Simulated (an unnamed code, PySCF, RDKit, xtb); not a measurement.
**Isomers of TiN3H6F, a sample narrowed down**

A sample of isomers of TiN3H6F is drawn. Aim: find which of them has the lowest free energy at 298.15 K, then its properties. The sample is small against all isomers, and the most stable one of this formula need not be in it. One structure proposed beforehand is put among the starts (marked given), to see whether the search confirms or beats it.

Plan: many cheap relaxations first (GFN2-xTB), then density-functional screening, relaxation at PBE0-D4/def2-SVP, vibrations (at GFN2-xTB) and a final energy. The numbers are computed, not measured.

1 further run of the same task is left out (set aside as unsound or not needed).

### 1 Drawing up candidates

Isomers were drawn by moving bonds and hydrogen atoms under normal valences; this is a sample, not all of them. O–O, O–halogen and N–halogen bonds and N–N–N chains are not drawn. That gives 1 candidate.

```
label                      SMILES     spin
 c691  [NH2][Ti]([NH2])([NH2])[F]  singlet
```

Candidates are built by distance geometry, with a force field where one applies, in up to four conformers (letters a to d). 6 more come from a given structure, shaken or with two atoms exchanged.

### 2 Cheap relaxation of all starts

All 8 starts are relaxed the same way. One of them, c357 (given structure shaken), in full:

Input file start.xyz:

```xyz
11
c357
F      1.453160     2.316810     0.885661
N     -1.475994     0.998599    -0.060789
N      0.418135    -0.825029     1.693217
N      0.883685     0.306312    -1.930999
Ti     0.662810     0.272829     0.022657
H     -1.231459     1.747093    -0.255576
H     -2.010163     0.548728     0.689580
H      1.557677    -1.589059     1.073244
H     -0.280306    -1.371138     1.757153
H      0.322417     0.461707    -1.741592
H      0.233305    -1.119489    -1.687232
```

Run with:

```console
$ xtb start.xyz --gfn 2 --opt --uhf 2
```

The log of the run, cut to the lines that bear on the results:

```text
* xtb version 6.7.1
[...]
          :  # basis functions                  32          :
[...]
          :  # electrons                        32          :
[...]
          :  Hamiltonian                  GFN2-xTB          :
[...]
          :  net charge                          0          :
          :  unpaired electrons                  2          :
[...]
   *** convergence criteria satisfied after 33 iterations ***
[...]
   *** GEOMETRY OPTIMIZATION CONVERGED AFTER 87 ITERATIONS ***
[...]
   *** convergence criteria satisfied after 3 iterations ***
[...]
         ::                     SUMMARY                     ::
         :::::::::::::::::::::::::::::::::::::::::::::::::::::
         :: total energy             -18.139160776233 Eh    ::
         :: gradient norm              0.000973563583 Eh/a0 ::
         :: HOMO-LUMO gap              0.625630968122 eV    ::
         ::.................................................::
         :: SCC energy               -18.271609690297 Eh    ::
         :: -> isotropic ES            0.072037004603 Eh    ::
         :: -> anisotropic ES          0.004269430245 Eh    ::
         :: -> anisotropic XC          0.009057132246 Eh    ::
         :: -> dispersion             -0.004788138637 Eh    ::
         :: repulsion energy           0.132448914064 Eh    ::
         :: add. restraining           0.000000000000 Eh    ::
         :: total charge              -0.000000000037 e     ::
         :::::::::::::::::::::::::::::::::::::::::::::::::::::
[...]
        17        1.0000           -0.2582499              -7.0273 (HOMO)
        18        0.0000           -0.2352584              -6.4017 (LUMO)
[...]
     #   Z          covCN         q      C6AA      α(0)
     1   9          0.664    -0.437    14.024     4.420
     2   7          2.493    -0.427    31.184     8.293
     3   7          2.490    -0.411    30.742     8.234
     4   7          2.492    -0.437    31.480     8.332
     5  22          3.007     0.665   107.251    25.289
     6   1          0.867     0.179     1.217     1.728
     7   1          0.860     0.167     1.294     1.782
     8   1          0.874     0.186     1.176     1.698
     9   1          0.860     0.169     1.277     1.770
    10   1          0.861     0.172     1.262     1.759
    11   1          0.860     0.174     1.251     1.752
[...]
     #   Z sym  total        # sym  WBO       # sym  WBO       # sym  WBO
 ---------------------------------------------------------------------------
     1   9      0.992 --     5      0.890
     2   7      3.156 --     7      0.925     6      0.913     5      0.879
                             4      0.203     3      0.201
     3   7      3.096 --     9      0.929     8      0.907     5      0.751
                             4      0.274     2      0.201
     4   7      3.130 --    10      0.918    11      0.915     5      0.787
                             3      0.274     2      0.203
     5  22      3.599 --     1      0.890     2      0.879     4      0.787
                             3      0.751
     6   1      0.968 --     2      0.913
     7   1      0.972 --     2      0.925
     8   1      0.965 --     3      0.907
     9   1      0.971 --     3      0.929
[...]
molecular dipole:
                 x           y           z       tot (Debye)
 q only:       -0.571      -0.968      -0.892
   full:       -0.373      -1.023      -1.216       4.149
molecular quadrupole (traceless):
[...]
          | TOTAL ENERGY              -18.139160776233 Eh   |
          | GRADIENT NORM               0.000973563583 Eh/α |
          | HOMO-LUMO GAP               0.625630968122 eV   |
           -------------------------------------------------
[...]
```

### 3 What the search left

8 of the 8 relaxations converged; 3 ended on a minimum already found. 5 distinct structures remain:

```
label    start                  SMILES after     spin  energy (kcal/mol)
 c650  altered    [NH2][N]1[NH2][TiH2]1[F] ‡  singlet                0.0
 c210  altered  [NH2][TiH]1([F])[NH][NH2]1 ‡  singlet                5.3
 c792  altered    [NH2][Ti]([NH2])([NH2])[F]  singlet                5.4
 c357  altered  [NH2][Ti]([NH2])([NH2])[F] ‡  triplet               75.8
 c924  altered    [NH2][Ti]([NH2])([NH2])[F]  triplet               78.8
```

‡ marks the bonded skeleton alone, with all bonds drawn single: no Lewis structure was assigned that passes a check against the bond lengths.

GFN2-xTB has no spin polarisation, so it can't rank spin states and is rough for open shells.

### 4 Screening with a density functional

A choice of the minima (the low ones first, few conformers of a pattern, up to a cap) and the lowest that fell apart get a single point at r2SCAN-D4/def2-SVP on the tight-binding geometry, and one at HF/STO-3G for comparison. The lowest singlets are also tried as triplets at the same geometry (label ending in t). The first, c792:

Input file input.yaml:

```yaml
crystal:
  periodic: [false, false, false]
  atoms:
    - {symbol: F, position_ang: [1.036205, 1.756003, 0.512292]}
    - {symbol: "N", position_ang: [-1.694647, 0.701178, 0.096993]}
    - {symbol: N, position_ang: [0.513624, -1.111851, 1.051494]}
    - {symbol: "N", position_ang: [0.552275, -0.057001, -1.769234]}
    - {symbol: Ti, position_ang: [0.124098, 0.355768, -0.012930]}
    - {symbol: H, position_ang: [-2.048200, 1.359475, 0.794555]}
    - {symbol: H, position_ang: [-2.404263, 0.586563, -0.624551]}
    - {symbol: H, position_ang: [1.451851, -1.241628, 1.435142]}
    - {symbol: H, position_ang: [-0.134126, -1.686214, 1.587984]}
    - {symbol: H, position_ang: [0.845115, 0.678758, -2.415382]}
    - {symbol: H, position_ang: [0.842555, -0.955931, -2.151109]}
basis:
  gaussian: {orbitals: def2-SVP}
hamiltonian: {xc: r2scan, dispersion: d4}
scf: {lower_state_search: "off"}
output: {orbitals: {seedname: orbitals}}
```

Run with:

```console
$ dft run input.yaml --threads 2 --pin off --max-ram 5220MiB --events-out events.jsonl --progress --plain --runs-dir runs
```

The log of the run, cut to the lines that bear on the results:

```text
Warning: RAYON_NUM_THREADS=2 ignored (pool sized by the plan → 2); use --threads N
Functional definition: r2SCAN
  name "r2SCAN"
[...]
1392 factors; their error is unknown
[...]
mean field -30391.95020685 eV, -1116.8835696980 hartree, gradient 2.4e-6 eV, S^2 0.000000; 0 other end points of the search recorded, 0 dependent functions left out
reference -30391.95024702 eV, -1116.8835711741 hartree; 29, 29 occupied and 88, 88 virtual orbitals, 1392 factors
Total energy: -30392.00782766 eV, -1116.8856872237 hartree
Checks for a lower state left out: stability, starts, cluster_reference, orbital_swaps, neighbouring_geometries, increment
```

Run time: 5.1 s. Hardware: 2 threads of Arm Neoverse N1, shared host; peak memory 0.16 GiB.

Relative energies in kcal/mol, each column from its lowest structure that stays in one piece:

```
label                        SMILES     spin  GFN2-xTB  HF/STO-3G  r2SCAN-D4/def2-SVP
 c792    [NH2][Ti]([NH2])([NH2])[F]  singlet       5.4        0.0                 0.0
 c210  [NH2][TiH]1([F])[NH][NH2]1 ‡  singlet       5.3       48.5                58.2
 c357  [NH2][Ti]([NH2])([NH2])[F] ‡  triplet      75.8      125.9                72.9
c792t    [NH2][Ti]([NH2])([NH2])[F]  triplet         –          –                98.1
 c650    [NH2][N]1[NH2][TiH2]1[F] ‡  singlet       0.0      105.5               124.3
c210t  [NH2][TiH]1([F])[NH][NH2]1 ‡  triplet         –          –               151.4
c650t    [NH2][N]1[NH2][TiH2]1[F] ‡  triplet         –          –               185.1
```

‡ marks the bonded skeleton alone, with all bonds drawn single: no Lewis structure was assigned that passes a check against the bond lengths.

### 5 Third filter: density-functional geometries

3 candidates are relaxed at PBE0-D4/def2-SVP (chosen among the lowest in one piece, with other spins of them). The first, c792:

input.yaml: that of step 4 with these lines changed.

```diff
@@ -1 +1,4 @@
+basis:
+  gaussian:
+    orbitals: def2-SVP
 crystal:
@@ -4,3 +7,3 @@
     - {symbol: F, position_ang: [1.036205, 1.756003, 0.512292]}
-    - {symbol: "N", position_ang: [-1.694647, 0.701178, 0.096993]}
+    - {symbol: N, position_ang: [-1.694647, 0.701178, 0.096993]}
     - {symbol: N, position_ang: [0.513624, -1.111851, 1.051494]}
@@ -14,6 +17,8 @@
     - {symbol: H, position_ang: [0.842555, -0.955931, -2.151109]}
-basis:
-  gaussian: {orbitals: def2-SVP}
-hamiltonian: {xc: r2scan, dispersion: d4}
-scf: {lower_state_search: "off"}
-output: {orbitals: {seedname: orbitals}}
+hamiltonian:
+  xc: {name: PBE0}
+  dispersion: d4
+scf:
+  lower_state_search: "off"
+relax:
+  f_tol: 0.006
```

Run with:

```console
$ dft run input.yaml --threads 2 --pin off --max-ram 5220MiB --events-out events.jsonl --progress --plain --runs-dir runs
```

The log of the run, cut to the lines that bear on the results:

```text
Warning: RAYON_NUM_THREADS=2 ignored (pool sized by the plan → 2); use --threads N
[...]
Functional definition: PBE0
  name "PBE0"
[...]
1350 factors; integrals over basis functions are off by at most 2.7e-4 eV
[...]
mean field -30382.57843792 eV, -1116.5391635424 hartree, gradient 3.8e-6 eV, S^2 0.000000; 0 other end points of the search recorded, 0 dependent functions left out
[...]
reference -30382.57851365 eV, -1116.5391663252 hartree; 29, 29 occupied and 88, 88 virtual orbitals, 1350 factors
relax step   1: F+E_penalty+E_count = -30382.77353345 eV  Δ(F+E_penalty+E_count) = +0.000e0 eV  max|allowed force component| = 5.681e-1 eV/Å  Δτ_max = 0.0000 Å  (18 SCF iters, accepted)
[...]
relax step   5: F+E_penalty+E_count = -30382.81370877 eV  Δ(F+E_penalty+E_count) = -6.886e-4 eV  max|allowed force component| = 1.355e-2 eV/Å  Δτ_max = 0.0250 Å  (24 SCF iters, accepted)
[...]
Atom 2 at     0.516371    -1.070936     1.076998 Å, force     0.000337    -0.000283     0.000193 eV/Å
Atom 3 at     0.583220    -0.047456    -1.749441 Å, force    -0.000148     0.000215    -0.000313 eV/Å
Atom 4 at     0.171762     0.421633     0.010016 Å, force    -0.001480    -0.002750    -0.000753 eV/Å
Atom 5 at    -2.109819     1.266022     0.834613 Å, force     0.000317     0.000392     0.000227 eV/Å
Atom 6 at    -2.333864     0.560814    -0.659575 Å, force     0.000019    -0.000347    -0.000863 eV/Å
Atom 7 at     1.442097    -1.299536     1.432805 Å, force     0.000745     0.000263    -0.000583 eV/Å
Atom 8 at    -0.180845    -1.675962     1.499712 Å, force    -0.000657    -0.000085     0.000658 eV/Å
Atom 9 at     0.745271     0.637216    -2.484832 Å, force     0.000370     0.000806     0.000263 eV/Å
Atom 10 at     0.816463    -0.978682    -2.079990 Å, force    -0.000102    -0.000748     0.000001 eV/Å
Dipole moment:    -0.235010    -0.356330    -0.134362 e Å
Checks for a lower state left out: stability, starts, cluster_reference, orbital_swaps, neighbouring_geometries, increment
```

Wall time 33 s (2 threads of Arm Neoverse N1, shared host); peak memory 0.26 GiB.

Energy change by step (eV): 0.0000, -0.0294, -0.0373, -0.0395, -0.0402, -0.0402.

After the run. Bond lengths: F1–Ti5 1.768 Å, N2–Ti5 1.867 Å, N3–Ti5 1.867 Å, N4–Ti5 1.867 Å, N2–H6 1.018 Å, N2–H7 1.015 Å, N3–H8 1.018 Å, N3–H9 1.015 Å, N4–H10 1.018 Å, N4–H11 1.015 Å. Some angles: F1–Ti5–N2 111.6°, F1–Ti5–N3 111.6°, F1–Ti5–N4 111.6°, N2–Ti5–N3 107.3°, N2–Ti5–N4 107.3°, N3–Ti5–N4 107.3°, Ti5–N2–H6 123.1°, Ti5–N2–H7 126.0°, Ti5–N3–H8 123.2°, Ti5–N3–H9 126.0°.

### 6 The relaxed candidates

| label | spin | r2SCAN-D4/def2-SVP (kcal/mol) | PBE0-D4/def2-SVP, relaxed (kcal/mol) | time |
| --- | --- | --- | --- | --- |
| c792 | singlet | 0.0 | 0.0 | 33 s |
| c210 | singlet | 58.2 | 50.9 | 61 s |
| c357 | triplet | 72.9 | 59.1 | 5.5 min |

c792: Bond lengths: F1–Ti5 1.768 Å, N2–Ti5 1.867 Å, N3–Ti5 1.867 Å, N4–Ti5 1.867 Å, N2–H6 1.018 Å, N2–H7 1.015 Å, N3–H8 1.018 Å, N3–H9 1.015 Å, N4–H10 1.018 Å, N4–H11 1.015 Å. Some angles: F1–Ti5–N2 111.6°, F1–Ti5–N3 111.6°, F1–Ti5–N4 111.6°, N2–Ti5–N3 107.3°, N2–Ti5–N4 107.3°, N3–Ti5–N4 107.3°, Ti5–N2–H6 123.1°, Ti5–N2–H7 126.0°, Ti5–N3–H8 123.2°, Ti5–N3–H9 126.0°.

c210: Bond lengths: N3–N4 1.389 Å, F1–Ti5 1.756 Å, N2–Ti5 1.864 Å, N3–Ti5 1.859 Å, N4–Ti5 2.254 Å, N2–H6 1.015 Å, N2–H7 1.018 Å, Ti5–H8 1.702 Å, N3–H9 1.018 Å, N4–H10 1.021 Å, N4–H11 1.020 Å. Some angles: N3–N4–Ti5 55.4°, N4–N3–Ti5 86.6°, F1–Ti5–N2 108.3°, F1–Ti5–N3 114.4°, F1–Ti5–N4 152.1°, N2–Ti5–N3 118.3°, N2–Ti5–N4 89.7°, N3–Ti5–N4 37.9°, N3–N4–H10 115.4°, N3–N4–H11 115.4°.

c357: Bond lengths: F1–Ti5 1.799 Å, N2–Ti5 1.905 Å, N3–Ti5 2.027 Å, N4–Ti5 2.038 Å, N2–H6 1.021 Å, N2–H7 1.018 Å, N3–H8 1.021 Å, N3–H9 1.020 Å, N4–H10 1.020 Å, N4–H11 1.020 Å. Some angles: F1–Ti5–N2 116.1°, F1–Ti5–N3 110.6°, F1–Ti5–N4 128.4°, N2–Ti5–N3 112.8°, N2–Ti5–N4 106.7°, N3–Ti5–N4 75.2°, Ti5–N2–H6 123.1°, Ti5–N2–H7 128.4°, Ti5–N3–H8 123.6°, Ti5–N3–H9 125.7°.

### 7 Harmonic analysis of the finalists

The lowest few in one piece go on as finalists. In this search the thermal terms come from GFN2-xTB at its own nearest minimum. The first, c792:

Input file start.xyz:

```xyz
11
c792
F      1.099580     1.829042     0.542040
N     -1.665748     0.742965     0.082907
N      0.516371    -1.070936     1.076998
N      0.583220    -0.047456    -1.749441
Ti     0.171762     0.421633     0.010016
H     -2.109819     1.266022     0.834613
H     -2.333864     0.560814    -0.659575
H      1.442097    -1.299536     1.432805
H     -0.180845    -1.675962     1.499712
H      0.745271     0.637216    -2.484832
H      0.816463    -0.978682    -2.079990
```

Run with:

```console
$ xtb start.xyz --gfn 2 --ohess tight
```

The log of the run, cut to the lines that bear on the results:

```text
* xtb version 6.7.1
[...]
          :  # basis functions                  32          :
[...]
          :  # electrons                        32          :
[...]
          :  Hamiltonian                  GFN2-xTB          :
[...]
          :  net charge                          0          :
          :  unpaired electrons                  0          :
[...]
   *** convergence criteria satisfied after 12 iterations ***
[...]
   *** GEOMETRY OPTIMIZATION CONVERGED AFTER 9 ITERATIONS ***
[...]
   *** convergence criteria satisfied after 3 iterations ***
[...]
         ::                     SUMMARY                     ::
         :::::::::::::::::::::::::::::::::::::::::::::::::::::
         :: total energy             -18.251267754646 Eh    ::
         :: gradient norm              0.000538008665 Eh/a0 ::
         :: HOMO-LUMO gap              3.092149828496 eV    ::
         ::.................................................::
         :: SCC energy               -18.403182178660 Eh    ::
         :: -> isotropic ES            0.085225536463 Eh    ::
         :: -> anisotropic ES          0.009442208572 Eh    ::
         :: -> anisotropic XC          0.005484875861 Eh    ::
         :: -> dispersion             -0.005035704018 Eh    ::
         :: repulsion energy           0.151914424014 Eh    ::
         :: add. restraining           0.000000000000 Eh    ::
         :: total charge               0.000000000000 e     ::
         :::::::::::::::::::::::::::::::::::::::::::::::::::::
[...]
        16        2.0000           -0.3593569              -9.7786 (HOMO)
        17                         -0.2457224              -6.6864 (LUMO)
[...]
molecular dipole:
                 x           y           z       tot (Debye)
 q only:       -0.526      -0.797      -0.301
   full:       -0.353      -0.534      -0.202       1.707
molecular quadrupole (traceless):
[...]
          | TOTAL ENERGY              -18.251267754646 Eh   |
          | TOTAL ENTHALPY            -18.171128399991 Eh   |
          | TOTAL FREE ENERGY         -18.217598924828 Eh   |
          | GRADIENT NORM               0.000538016132 Eh/α |
[...]
```

### 8 Thermal terms of the finalists

As xtb prints them, at 298.15 K, with its own treatment of low modes:

```
label                        SMILES     spin  lowest mode (cm⁻¹)  zero-point (kcal/mol)  G − E (kcal/mol)
 c792    [NH2][Ti]([NH2])([NH2])[F]  singlet                  80                   42.7              21.1
 c210  [NH2][TiH]1([F])[NH][NH2]1 ‡  singlet                  78                   43.3              22.3
 c357    [NH2][Ti]([NH2])([NH2])[F]  triplet                  66                   42.7              21.0
```

‡ marks the bonded skeleton alone, with all bonds drawn single: no Lewis structure was assigned that passes a check against the bond lengths.

### 9 Last filter: a higher level

Each finalist gets a single point at CCSD(T)/def2-SVP + MP2/def2-TZVPP - MP2/def2-SVP.

c792, CCSD(T)/def2-SVP:

Input file input.yaml:

```yaml
crystal:
  periodic: [false, false, false]
  atoms:
    - {symbol: F, position_ang: [1.099580, 1.829042, 0.542040]}
    - {symbol: "N", position_ang: [-1.665748, 0.742965, 0.082907]}
    - {symbol: N, position_ang: [0.516371, -1.070936, 1.076998]}
    - {symbol: N, position_ang: [0.583220, -0.047456, -1.749441]}
    - {symbol: Ti, position_ang: [0.171762, 0.421633, 0.010016]}
    - {symbol: H, position_ang: [-2.109819, 1.266022, 0.834613]}
    - {symbol: H, position_ang: [-2.333864, 0.560814, -0.659575]}
    - {symbol: H, position_ang: [1.442097, -1.299536, 1.432805]}
    - {symbol: H, position_ang: [-0.180845, -1.675962, 1.499712]}
    - {symbol: H, position_ang: [0.745271, 0.637216, -2.484832]}
    - {symbol: H, position_ang: [0.816463, -0.978682, -2.079990]}
basis:
  gaussian:
    orbitals: def2-SVP
correlation:
  method: ccsd_t
  frozen_orbitals: {Ti: 5, H: 0, F: 1, "N": 1}
```

Run with:

```console
$ dft run input.yaml --threads 2 --pin off --max-ram 5220MiB --events-out events.jsonl --progress --plain --runs-dir runs
```

The log of the run, cut to the lines that bear on the results:

```text
Warning: RAYON_NUM_THREADS=2 ignored (pool sized by the plan → 2); use --threads N
Functional definition: HF
  name "HF"
[...]
1217 factors; integrals over basis functions are off by at most 1.0e-3 eV
[...]
mean field -30327.21594791 eV, -1114.5046295605 hartree, gradient 1.6e-6 eV, S^2 0.000000; 0 other end points of the search recorded, 0 dependent functions left out
9 core orbitals not correlated: weight in the atoms' cores, before any rotation towards them, 1.000 or more for the frozen orbitals, at most 0.000 for the correlated occupied ones
reference -30327.21594791 eV, -1114.5046295605 hartree; 20, 20 occupied and 88, 88 virtual orbitals, 1217 factors
second order -27.86002423 eV of doubles, -0.00000000 eV of singles
cycle   1  -27.36227150 eV  change    5.0e-1 eV  update   2.2e-1
[...]
cycle  12  -28.51230315 eV  change    2.0e-5 eV  update   2.2e-5
perturbative correction -1.12388493 eV, -0.0413020094 hartree
Total energy: -30356.85213599 eV, -1115.5937393843 hartree
```

It took 43 s on 2 threads of Arm Neoverse N1, shared host; peak memory 0.73 GiB.

### 10 c792 at MP2/def2-TZVPP

input.yaml: that of step 9 with these lines changed.

```diff
@@ -16,5 +16,5 @@
   gaussian:
-    orbitals: def2-SVP
+    orbitals: def2-TZVPP
 correlation:
-  method: ccsd_t
+  method: mp2
   frozen_orbitals: {Ti: 5, H: 0, F: 1, "N": 1}
```

Run with:

```console
$ dft run input.yaml --threads 2 --pin off --max-ram 5220MiB --events-out events.jsonl --progress --plain --runs-dir runs
```

The log of the run:

```text
Warning: RAYON_NUM_THREADS=2 ignored (pool sized by the plan → 2); use --threads N
[... 2 set-up lines as earlier in the session ...]
  exchange = exact_x
  correlation = 0
1698 factors; integrals over basis functions are off by at most 9.3e-4 eV
mean field evaluation 1: about -30329.2243 eV, gradient 7.6e1 eV
mean field evaluation 2: about -30329.3446 eV, gradient 7.6e1 eV
mean field evaluation 4: about -30339.4573 eV, gradient 9.7e0 eV
mean field evaluation 8: about -30339.6960 eV, gradient 7.7e-1 eV
mean field evaluation 16: about -30339.6981 eV, gradient 2.6e-6 eV
mean field -30339.69810628 eV, -1114.9633404200 hartree, gradient 2.6e-6 eV, S^2 0.000000; 0 other end points of the search recorded, 0 dependent functions left out
9 core orbitals not correlated: weight in the atoms' cores, before any rotation towards them, 1.000 or more for the frozen orbitals, at most 0.000 for the correlated occupied ones
reference -30339.69810628 eV, -1114.9633404200 hartree; 20, 20 occupied and 243, 243 virtual orbitals, 1698 factors
second order -36.56152055 eV of doubles, -0.00000000 eV of singles
Total energy: -30376.25962683 eV, -1116.3069515178 hartree
```

It took 15 s on 2 threads of Arm Neoverse N1, shared host; peak memory 0.74 GiB.

[end of part 1 of 2]
